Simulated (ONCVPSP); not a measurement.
# Sr: variants of one ONCV potential

One potential is built and tested. Then one design choice at a time is changed, to learn what it costs or gains.

Method: ONCVPSP 4.0.1, PBEsol, fully relativistic.

## (1) Starting point

Typed settings, in words:

```
element                 : strontium (Sr, Z = 38)
type                    : optimised norm-conserving Vanderbilt (ONCV)
frozen core             : [Ar] 3d10
valence charge          : 10
reference configuration : 4s2 4p6 4d1 5s1
partial waves           : 4s+5s: rc 2.65 bohr, ncon 4, nbas 7, qcut 5.2 1/bohr, 2 projectors; 4p: rc 2.10 bohr, ncon 5, nbas 9, qcut 6 1/bohr, 2 projectors, debl 0.9 Ha; 4d: rc 4.00 bohr, ncon 4, nbas 9, qcut 4.5 1/bohr, 2 projectors, debl 1.6 Ha; f scattering state at 0.28 Ha: rc 3.50 bohr, ncon 4, nbas 9, qcut 2.9 1/bohr, 2 projectors, debl 3 Ha
local potential         : polynomial inside 1.50 bohr (lpopt 5, dvloc0 3 Ha)
core correction         : Teter function, fcfact 3, rcfact 1.4
```

The outer shells as boxes (Hund's rule for the drawing; the calculation is spin-unpolarised):

```
[Ar] core
3d [↑↓][↑↓][↑↓][↑↓][↑↓]
4s [↑↓]
4p [↑↓][↑↓][↑↓]
4d [↑ ][  ][  ][  ][  ]
5s [↑ ]
```

## (2) The first potential

Contents of Sr.dat:

```
# ATOM AND REFERENCE CONFIGURATION
# atsym  z   nc   nv     iexc    psfile
  Sr 38.00    6    4  -116133      upf
#
#   n    l    f
    1    0    2.00
    2    0    2.00
    2    1    6.00
    3    0    2.00
    3    1    6.00
    3    2   10.00
    4    0    2.00
    4    1    6.00
    4    2    1.00
    5    0    1.00
#
# PSEUDOPOTENTIAL AND OPTIMIZATION
# lmax
    3
#
#   l,   rc,      ep,       ncon, nbas, qcut
    0    2.65    0.00    4    7    5.20
    1    2.10    0.00    5    9    6.00
    2    4.00    0.00    4    9    4.50
    3    3.50    0.28    4    9    2.90
#
# LOCAL POTENTIAL
# lloc, lpopt,  rc(5),   dvloc0
    4    5    1.50    3.00
#
# VANDERBILT-KLEINMAN-BYLANDER PROJECTORs
# l, nproj, debl
    0    2    3.20
    1    2    0.90
    2    2    1.60
    3    2    3.00
#
# MODEL CORE CHARGE
# icmod, fcfact, rcfact
    3    3.00    1.40
#
# LOG DERIVATIVE ANALYSIS
# epsh1, epsh2, depsh
   -3.00    5.00    0.02
#
# OUTPUT GRID
# rlmax, drl
    6.00    0.01
#
# TEST CONFIGURATIONS
# ncnf
    4
# nvcnf
#   n    l    f
    4
    4    0    2.00
    4    1    6.00
    4    2    0.00
    5    0    2.00
#
    4
    4    0    2.00
    4    1    6.00
    4    2    0.00
    5    0    1.00
#
    4
    4    0    2.00
    4    1    6.00
    4    2    0.00
    5    0    0.00
#
    4
    4    0    1.00
    4    1    6.00
    4    2    0.00
    5    0    2.00
#
```

Started as:

```sh
oncvpspr.x < Sr.dat > Sr.out
```

Output in Sr.out (without the consistency checks and plot data):

```text
ONCVPSP  (Optimized Norm-Conservinng Vanderbilt PSeudopotential)
relativistic version 4.0.1

#   n    l    f        energy (Ha)
    1    0    2.00    -5.8501306D+02
    2    0    2.00    -7.9173101D+01
    2    1    6.00    -6.9552536D+01    -7.2063846D+01
    3    0    2.00    -1.2205526D+01
    3    1    6.00    -9.2392708D+00    -9.6245655D+00
    3    2   10.00    -4.6377754D+00    -4.7050376D+00
    4    0    2.00    -1.4652513D+00
    4    1    6.00    -7.9121473D-01    -8.3358428D-01
    4    2    1.00    -3.2730493D-02    -3.4100352D-02
    5    0    1.00    -1.2102465D-01

Reference configufation results
  iterations    23
  all-electron total energy (Ha)   -3.17779349D+03

Begin loop to  construct optimized pseudo wave functions
and semi-local pseudopoentials for all angular momenta

Calculating optimized projector #   1

 for l=   0

    Fraction of norm inside rc  0.984884
    Optimizing pswf for qcut=   5.20 a_B^-1,  ecut=  13.54 Ha
    Residual kinetic energy error=  4.85D-08 Ha

    Energy error per electron        Cutoff
         Ha          eV             Ha
         0.01000     0.27211        2.73
         0.00100     0.02721        4.17
         0.00010     0.00272        8.23
         0.00001     0.00027       10.25

Calculating optimized projector #   2

 for l=   0

    Fraction of norm inside rc  0.101624
    Optimizing pswf for qcut=   5.20 a_B^-1,  ecut=  13.54 Ha
    Residual kinetic energy error=  2.62D-07 Ha

    Energy error per electron        Cutoff
         Ha          eV             Ha
         0.01000     0.27211        2.12
         0.00100     0.02721        4.17
         0.00010     0.00272        8.65
         0.00001     0.00027       10.83

   Wellstate for l =  1  n =  5 kap= -2
     eigenvalue =   0.1088
     asymptotic potential =   0.6088
     half-point radius =  5.8752

Calculating optimized projector #   1

 for l=   1

    Fraction of norm inside rc  0.822256
    Optimizing pswf for qcut=   5.99 a_B^-1,  ecut=  17.96 Ha
    Residual kinetic energy error=  1.65D-05 Ha

    Energy error per electron        Cutoff
         Ha          eV             Ha
         0.01000     0.27211        5.39
         0.00100     0.02721        7.94
         0.00010     0.00272       15.07
         0.00001     0.00027       24.24

Calculating optimized projector #   2

 for l=   1

    Fraction of norm inside rc  0.075582
    Optimizing pswf for qcut=   5.99 a_B^-1,  ecut=  17.96 Ha
    Residual kinetic energy error=  7.76D-06 Ha

    Energy error per electron        Cutoff
         Ha          eV             Ha
         0.01000     0.27211        4.56
         0.00100     0.02721        6.64
         0.00010     0.00272       13.67
         0.00001     0.00027       17.56

   Wellstate for l =  1  n =  5 kap=  1
     eigenvalue =   0.0664

Calculating optimized projector #   1

 for l=   1

    Fraction of norm inside rc  0.838228
    Optimizing pswf for qcut=   5.99 a_B^-1,  ecut=  17.96 Ha
    Residual kinetic energy error=  1.48D-05 Ha

    Energy error per electron        Cutoff
         Ha          eV             Ha
         0.01000     0.27211        5.68
         0.00100     0.02721        7.69
         0.00010     0.00272       14.65
         0.00001     0.00027       22.86

Calculating optimized projector #   2

 for l=   1

    Fraction of norm inside rc  0.073341
    Optimizing pswf for qcut=   5.99 a_B^-1,  ecut=  17.96 Ha
    Residual kinetic energy error=  7.29D-06 Ha

    Energy error per electron        Cutoff
         Ha          eV             Ha
         0.01000     0.27211        4.74
         0.00100     0.02721        6.78
         0.00010     0.00272       13.19
         0.00001     0.00027       17.44

   Wellstate for l =  2  n =  7 kap= -3
     eigenvalue =   1.5673
     asymptotic potential =   2.0673
     half-point radius =  6.4915

Calculating optimized projector #   1

 for l=   2

    Fraction of norm inside rc  0.584683
    Optimizing pswf for qcut=   4.50 a_B^-1,  ecut=  10.12 Ha
    Residual kinetic energy error=  2.96D-09 Ha

    Energy error per electron        Cutoff
         Ha          eV             Ha
         0.01000     0.27211        3.89
         0.00100     0.02721        5.40
         0.00010     0.00272        6.62
         0.00001     0.00027        7.66

Calculating optimized projector #   2

 for l=   2

    Fraction of norm inside rc  0.279411
    Optimizing pswf for qcut=   4.50 a_B^-1,  ecut=  10.12 Ha
    Residual kinetic energy error=  4.09D-07 Ha

    Energy error per electron        Cutoff
         Ha          eV             Ha
         0.01000     0.27211        6.21
         0.00100     0.02721        7.34
         0.00010     0.00272        8.32
         0.00001     0.00027        9.05

   Wellstate for l =  2  n =  7 kap=  2
     eigenvalue =   1.5659

Calculating optimized projector #   1

 for l=   2

    Fraction of norm inside rc  0.596941
    Optimizing pswf for qcut=   4.50 a_B^-1,  ecut=  10.12 Ha
    Residual kinetic energy error=  2.86D-09 Ha

    Energy error per electron        Cutoff
         Ha          eV             Ha
         0.01000     0.27211        3.94
         0.00100     0.02721        5.44
         0.00010     0.00272        6.65
         0.00001     0.00027        7.69

Calculating optimized projector #   2

 for l=   2

    Fraction of norm inside rc  0.279836
    Optimizing pswf for qcut=   4.50 a_B^-1,  ecut=  10.12 Ha
    Residual kinetic energy error=  4.34D-07 Ha

    Energy error per electron        Cutoff
         Ha          eV             Ha
         0.01000     0.27211        6.23
         0.00100     0.02721        7.36
         0.00010     0.00272        8.34
         0.00001     0.00027        9.07

   Wellstate for l =  3  n =  4 kap= -4
     eigenvalue =   0.2800
     asymptotic potential =   0.7800
     half-point radius =  7.2602

   Wellstate for l =  3  n =  8 kap= -4
     eigenvalue =   3.2800
     asymptotic potential =   3.7800
     half-point radius =  5.9876

Calculating optimized projector #   1

 for l=   3

    Fraction of norm inside rc  0.151368
    Optimizing pswf for qcut=   2.90 a_B^-1,  ecut=   4.22 Ha
    Residual kinetic energy error=  1.68D-04 Ha

    Energy error per electron        Cutoff
         Ha          eV             Ha
         0.01000     0.27211        1.53
         0.00100     0.02721        3.21
         0.00010     0.00272        5.04
         0.00001     0.00027       24.56

Calculating optimized projector #   2

 for l=   3

    Fraction of norm inside rc  0.226891
    Optimizing pswf for qcut=   2.90 a_B^-1,  ecut=   4.22 Ha
    Residual kinetic energy error=  2.81D-01 Ha

    Energy error per electron        Cutoff
         Ha          eV             Ha
         0.01000     0.27211       33.23
         0.00100     0.02721       40.08
         0.00010     0.00272       54.69
         0.00001     0.00027       90.79

   Wellstate for l =  3  n =  4 kap=  3
     eigenvalue =   0.2800

   Wellstate for l =  3  n =  8 kap=  3
     eigenvalue =   3.2800

Calculating optimized projector #   1

 for l=   3

    Fraction of norm inside rc  0.151385
    Optimizing pswf for qcut=   2.90 a_B^-1,  ecut=   4.22 Ha
    Residual kinetic energy error=  1.69D-04 Ha

    Energy error per electron        Cutoff
         Ha          eV             Ha
         0.01000     0.27211        1.53
         0.00100     0.02721        3.21
         0.00010     0.00272        5.04
         0.00001     0.00027       24.56

Calculating optimized projector #   2

 for l=   3

    Fraction of norm inside rc  0.226992
    Optimizing pswf for qcut=   2.90 a_B^-1,  ecut=   4.22 Ha
    Residual kinetic energy error=  2.80D-01 Ha

    Energy error per electron        Cutoff
         Ha          eV             Ha
         0.01000     0.27211       33.23
         0.00100     0.02721       40.07
         0.00010     0.00272       54.68
         0.00001     0.00027       90.76

Construct Vanderbilt / Kleinmman-Bylander projectors

B matrix Hermiticity error, ll=  0  kap= -1
   1   2    6.9654D-05

  Orthonormal projector coefficients  2.7484E+00  5.4960E-01

B matrix Hermiticity error, ll=  1  kap= -2
   1   2    5.4471D-05

  Orthonormal projector coefficients  3.3777E+00  9.9866E-01

B matrix Hermiticity error, ll=  1  kap=  1
   1   2    5.7355D-05

  Orthonormal projector coefficients  1.4869E+00 -7.5003E-01

B matrix Hermiticity error, ll=  2  kap= -3
   1   2    2.8791D-05

  Orthonormal projector coefficients  8.8092E+01 -3.0372E-01

B matrix Hermiticity error, ll=  2  kap=  2
   1   2    2.9563D-05

  Orthonormal projector coefficients -1.9949E+01 -3.0805E-01

B matrix Hermiticity error, ll=  3  kap= -4
   1   2    1.1371D-05

  Orthonormal projector coefficients  8.0890E+00 -1.8457E+00

B matrix Hermiticity error, ll=  3  kap=  3
   1   2    1.1365D-05

  Orthonormal projector coefficients  8.0795E+00 -1.8419E+00

 Orthonormal scalar projector coefficients, l =  1
  2.4396E+00  7.4583E-01 -2.2279E-02  6.5681E-05

 Orthonormal spin-orbit projector coefficients, l =  1
  2.3156E+00  1.0908E-01  7.3697E-03 -5.7211E-03

 Orthonormal scalar projector coefficients, l =  2
  4.4883E+01 -3.0779E-01 -5.0676E-03 -1.1086E-06

 Orthonormal spin-orbit projector coefficients, l =  2
  4.3211E+01  5.1288E-03  1.8303E-03 -8.5037E-05

 Orthonormal scalar projector coefficients, l =  3
  8.0849E+00 -1.8441E+00 -4.7305E-08  3.2803E-08

 Orthonormal spin-orbit projector coefficients, l =  3
  2.8417E-03 -1.2094E-03 -3.8522E-05  1.9416E-05

Model core correction analysis
  based on d2Exc/dn_idn_j

d2excae - all-electron derivatives

   -2.501787D-02   -2.144590D-02   -4.963655D-03   -1.456285D-03
   -2.144606D-02   -2.028488D-02   -6.699441D-03   -2.338034D-03
   -4.963660D-03   -6.699354D-03   -1.500191D-02   -1.783678D-02
   -1.456105D-03   -2.337495D-03   -1.782812D-02   -2.599218D-02

d2excps - pseudofunction derivatives with no core correction

   -4.311498D-02   -3.065141D-02   -5.636291D-03   -2.701814D-03
   -3.065217D-02   -2.928961D-02   -8.779840D-03   -3.104647D-03
   -5.636134D-03   -8.779623D-03   -1.934156D-02   -2.157075D-02
   -2.701930D-03   -3.103471D-03   -2.155525D-02   -3.103325D-02

rms 2nd derivative error    6.442057E-03

rmatch, rhocmatch    0.9324    5.0787

Teter function model core charge with specified parameters

d2excps - pseudofunction derivatives with core correction

   -3.118851D-02   -2.571437D-02   -5.412095D-03   -1.887191D-03
   -2.571420D-02   -2.667207D-02   -8.676425D-03   -2.784860D-03
   -5.411880D-03   -8.676224D-03   -1.935453D-02   -2.155359D-02
   -1.886654D-03   -2.783650D-03   -2.153809D-02   -3.097682D-02

rms 2nd derivative error    3.497039E-03

Pseudoatom total energy  -31.094030

Diagnostic tests using Vanderbilt-Kleinman-Bylander pseudopotentials
  relativistic with J = L +/- 1/2 projectors

   l  kap   rcore       rmatch      e in        delta e    norm test   slope test

   0  -1   2.6562139   2.7368623  -1.4652513   0.0000005   1.0000952   1.0000845
   0  -1   2.6562139   2.7368623  -0.1210246   0.0000003   1.0000112   1.0000087

   1  -2   2.1034965   2.1673632  -0.7912147  -0.0000004   1.0000512   1.0000634
   1   1   2.1034965   2.1673632  -0.8335843  -0.0000013   1.0000839   1.0000845
   1  -2   2.1034965   2.1673632   0.1087853   0.0000100   1.0002036   1.0002036
   1   1   2.1034965   2.1673632   0.1015664  -0.0000008   1.0001360   1.0001360

   2  -3   4.0135041   4.1353627  -0.0327305  -0.0000000   0.9999844   0.9999882
   2   2   4.0135041   4.1353627  -0.0341004   0.0000002   0.9999742   0.9999673
   2  -3   4.0135041   4.1353627   1.5672695   0.0000042   0.9999400   0.9999400
   2   2   4.0135041   4.1353627   1.5650085   0.0000044   0.9999176   0.9999176

   3  -4   3.5185857   3.6254176   0.2800000   0.0000017   1.0000062   1.0000062
   3   3   3.5185857   3.6254176   0.2799937   0.0000021   1.0000066   1.0000066
run_diag_r: lschvkbbe ERROR   2   3  -4  60  3.28000000E+00  3.56497422E+00
   3  -4   3.5185857   3.6254176   3.2800000   0.2849742   0.7846358   6.2522452
run_diag_r: lschvkbbe ERROR   2   3   3  60  3.27977084E+00  3.56379601E+00
   3   3   3.5185857   3.6254176   3.2797708   0.2840252   0.7839377   6.1843990

Diagnostic tests using Vanderbilt-Kleinman-Bylander pseudopotentials
  relativistic with scalar and spin-orbit non-local projectors

   l  kap   rcore       rmatch      e in        delta e    norm test   slope test

   0  -1   2.6562139   2.7368623  -1.4652513   0.0000005   1.0000952   1.0000845
   0  -1   2.6562139   2.7368623  -0.1210246   0.0000003   1.0000112   1.0000087

   1  -2   2.1034965   2.1673632  -0.7912147  -0.0000035   1.0000508   1.0000594
   1   1   2.1034965   2.1673632  -0.8335843  -0.0000043   1.0000834   1.0000808
   1  -2   2.1034965   2.1673632   0.1087853   0.0000093   1.0002022   1.0002022
   1   1   2.1034965   2.1673632   0.1015664  -0.0000012   1.0001349   1.0001349

   2  -3   4.0135041   4.1353627  -0.0327305   0.0004212   0.9992678   1.0148423
   2   2   4.0135041   4.1353627  -0.0341004   0.0017949   0.9969362   1.0622592
   2  -3   4.0135041   4.1353627   1.5672695  -0.0017930   1.0010903   1.0010903
   2   2   4.0135041   4.1353627   1.5650085   0.0061116   1.0009942   1.0009942

   3  -4   3.5185857   3.6254176   0.2800000   0.0000017   1.0000062   1.0000062
   3   3   3.5185857   3.6254176   0.2799937   0.0000021   1.0000066   1.0000066
run_diag_r: lschvkbbe ERROR   2   3  -4  60  3.28000000E+00  3.56497424E+00
   3  -4   3.5185857   3.6254176   3.2800000   0.2849742   0.7846358   6.2522452
run_diag_r: lschvkbbe ERROR   2   3   3  60  3.27977084E+00  3.56379603E+00
   3   3   3.5185857   3.6254176   3.2797708   0.2840252   0.7839377   6.1843990

Ghost test for J = L + 1/2

 Testing for bound ghosts
   n   l    E NL Schr. Eq   E Basis Diag.   E Cutoff

   1   0       -1.465251       -1.465202     27.12
   2   0       -0.121024       -0.107697     27.12

   2   1       -0.791215       -0.791179     89.47

   3   2       -0.032731       -0.031510     27.48

 Testing for highly-localized positive-energy ghosts
       l    <radius>/rc     E Basis Diag.   E Cutoff

       2        0.368058       91.598644     27.48  WARNING - GHOST(+)

       3        0.818583        2.867343     39.60  WARNING - GHOST(+)

Ghost test for J = L - 1/2

 Testing for bound ghosts
   n   l    E NL Schr. Eq   E Basis Diag.   E Cutoff

   1   0       -1.465251       -1.465202     27.12
   2   0       -0.121024       -0.107697     27.12

   2   1       -0.833586       -0.833560     89.47

       2                      -13.982938     27.48  WARNING - GHOST(-)
   3   2       -0.034100       -0.032970     27.48

 Testing for highly-localized positive-energy ghosts
       l    <radius>/rc     E Basis Diag.   E Cutoff

       3        0.816551        2.868818     39.60  WARNING - GHOST(+)

Test configuration 0

   n   l kap    f        eae           eps        diff
   1   0  -1  2.0000 -585.01306426
   2   0  -1  2.0000  -79.17310058
   2   1  -2  4.0000  -69.55253594
   2   1   1  2.0000  -72.06384574
   3   0  -1  2.0000  -12.20552613
   3   1  -2  4.0000   -9.23927085
   3   1   1  2.0000   -9.62456547
   3   2  -3  6.0000   -4.63777539
   3   2   2  4.0000   -4.70503760
   4   0  -1  2.0000   -1.46525132   -1.46525079    5.28E-07
   4   1  -2  4.0000   -0.79121473   -0.79121514   -4.02E-07
   4   1   1  2.0000   -0.83358428   -0.83358554   -1.26E-06
   4   2  -3  0.6000   -0.03273049   -0.03273054   -4.42E-08
   4   2   2  0.4000   -0.03410035   -0.03410016    1.93E-07
   5   0  -1  1.0000   -0.12102465   -0.12102434    3.07E-07

    Total energies and differences
      AE_ref= -3.17779349E+03  AE_tst= -3.17779349E+03  dif=  0.00E+00
      PS_ref= -3.10940305E+01  PS_tst= -3.10940305E+01  dif=  7.46E-14
      PSP excitation error= -7.46E-14

Test configuration 1

   n   l kap    f        eae           eps        diff
   1   0  -1  2.0000 -585.04539733
   2   0  -1  2.0000  -79.21005794
   2   1  -2  4.0000  -69.58914049
   2   1   1  2.0000  -72.10036755
   3   0  -1  2.0000  -12.24208047
   3   1  -2  4.0000   -9.27587549
   3   1   1  2.0000   -9.66116026
   3   2  -3  6.0000   -4.67475439
   3   2   2  4.0000   -4.74201381
   4   0  -1  2.0000   -1.50150082   -1.49552289    5.98E-03
   4   1  -2  4.0000   -0.82413338   -0.82067445    3.46E-03
   4   1   1  2.0000   -0.86700985   -0.86336168    3.65E-03
   4   2  -3  0.0000   -0.04666384   -0.04666384    0.00E+00
   4   2   2  0.0000   -0.04837779   -0.04837779    0.00E+00
   5   0  -1  2.0000   -0.12994070   -0.12978236    1.58E-04

    Total energies and differences
      AE_ref= -3.17779349E+03  AE_tst= -3.17787921E+03  dif= -8.57E-02
      PS_ref= -3.10940305E+01  PS_tst= -3.11801472E+01  dif= -8.61E-02
      PSP excitation error=  3.95E-04

Test configuration 2

   n   l kap    f        eae           eps        diff
   1   0  -1  2.0000 -585.28233893
   2   0  -1  2.0000  -79.44653061
   2   1  -2  4.0000  -69.82563329
   2   1   1  2.0000  -72.33686842
   3   0  -1  2.0000  -12.47811220
   3   1  -2  4.0000   -9.51187136
   3   1   1  2.0000   -9.89717777
   3   2  -3  6.0000   -4.91070907
   3   2   2  4.0000   -4.97797632
   4   0  -1  2.0000   -1.73484128   -1.72910879    5.73E-03
   4   1  -2  4.0000   -1.05584785   -1.05205790    3.79E-03
   4   1   1  2.0000   -1.09900106   -1.09504614    3.95E-03
   4   2  -3  0.0000   -0.24861348   -0.24861348    0.00E+00
   4   2   2  0.0000   -0.25105451   -0.25105451    0.00E+00
   5   0  -1  1.0000   -0.30650889   -0.30611077    3.98E-04

    Total energies and differences
      AE_ref= -3.17779349E+03  AE_tst= -3.17766254E+03  dif=  1.31E-01
      PS_ref= -3.10940305E+01  PS_tst= -3.09637576E+01  dif=  1.30E-01
      PSP excitation error=  6.72E-04

Test configuration 3

psatom_r: WARNING lschvkbb convergence error n,l,kap,iter=   3   2  -3

ea(ii),et,emin,emax -3.273054E-02 -3.600359E-02 -3.600359E-02 -3.600359E-02

psatom_r: WARNING lschvkbb convergence error n,l,kap,iter=   1   0  -1

ea(ii),et,emin,emax -1.471026E+00 -1.323923E+00 -1.323923E+00 -1.323923E+00

psatom_r: WARNING lschvkbb convergence error n,l,kap,iter=   2   1  -2

ea(ii),et,emin,emax -7.968341E-01 -7.171507E-01 -7.171507E-01 -7.171507E-01

psatom_r: WARNING lschvkbb convergence error n,l,kap,iter=   3   2  -3

ea(ii),et,emin,emax -3.273054E-02 -2.945748E-02 -2.945748E-02 -2.945748E-02

psatom_r: WARNING lschvkbb convergence error n,l,kap,iter=   2   0  -1

ea(ii),et,emin,emax -1.247677E-01 -1.122909E-01 -1.122909E-01 -1.122909E-01
run_config_r: WARNING for fully non-local PS atom,
 WARNING no output for configuration 4

Test configuration 4

psatom_r: WARNING lschvkbb convergence error n,l,kap,iter=   3   2  -3

ea(ii),et,emin,emax -3.273054E-02 -3.600359E-02 -3.600359E-02 -3.600359E-02

psatom_r: WARNING lschvkbb convergence error n,l,kap,iter=   1   0  -1

ea(ii),et,emin,emax -1.472613E+00 -1.325351E+00 -1.325351E+00 -1.325351E+00

psatom_r: WARNING lschvkbb convergence error n,l,kap,iter=   2   1  -2

ea(ii),et,emin,emax -7.977355E-01 -7.179620E-01 -7.179620E-01 -7.179620E-01

psatom_r: WARNING lschvkbb convergence error n,l,kap,iter=   3   2  -3

ea(ii),et,emin,emax -3.273054E-02 -2.945748E-02 -2.945748E-02 -2.945748E-02

psatom_r: WARNING lschvkbb convergence error n,l,kap,iter=   2   0  -1

ea(ii),et,emin,emax -1.238060E-01 -1.114254E-01 -1.114254E-01 -1.114254E-01
run_config_r: WARNING for fully non-local PS atom,
 WARNING no output for configuration 5
```

Wall time 6.8 s (1 thread, shared host).

Densities times 4π (e/bohr³); a dash where the program caps the true core:

```
r (bohr)  pseudo valence  true core  model core
   0.200           3.325          –       14.14
   0.600           4.656          –       7.701
   1.000           4.811      2.968       2.101
   1.400           3.067      0.134      0.2222
   1.800           1.321   0.007039    0.002726
   2.200          0.4904  0.0004135    0.000315
   2.600          0.1923  2.601e-05   2.306e-07
   3.000         0.09039  1.731e-06   8.955e-06
   3.400         0.05246      1e-07   9.537e-07
   3.800         0.03513          0   2.138e-07
   4.200         0.02502          0           0
   4.600         0.01812          0           0
   5.000         0.01309          0           0
```

(Continued in part 2 of 4.)
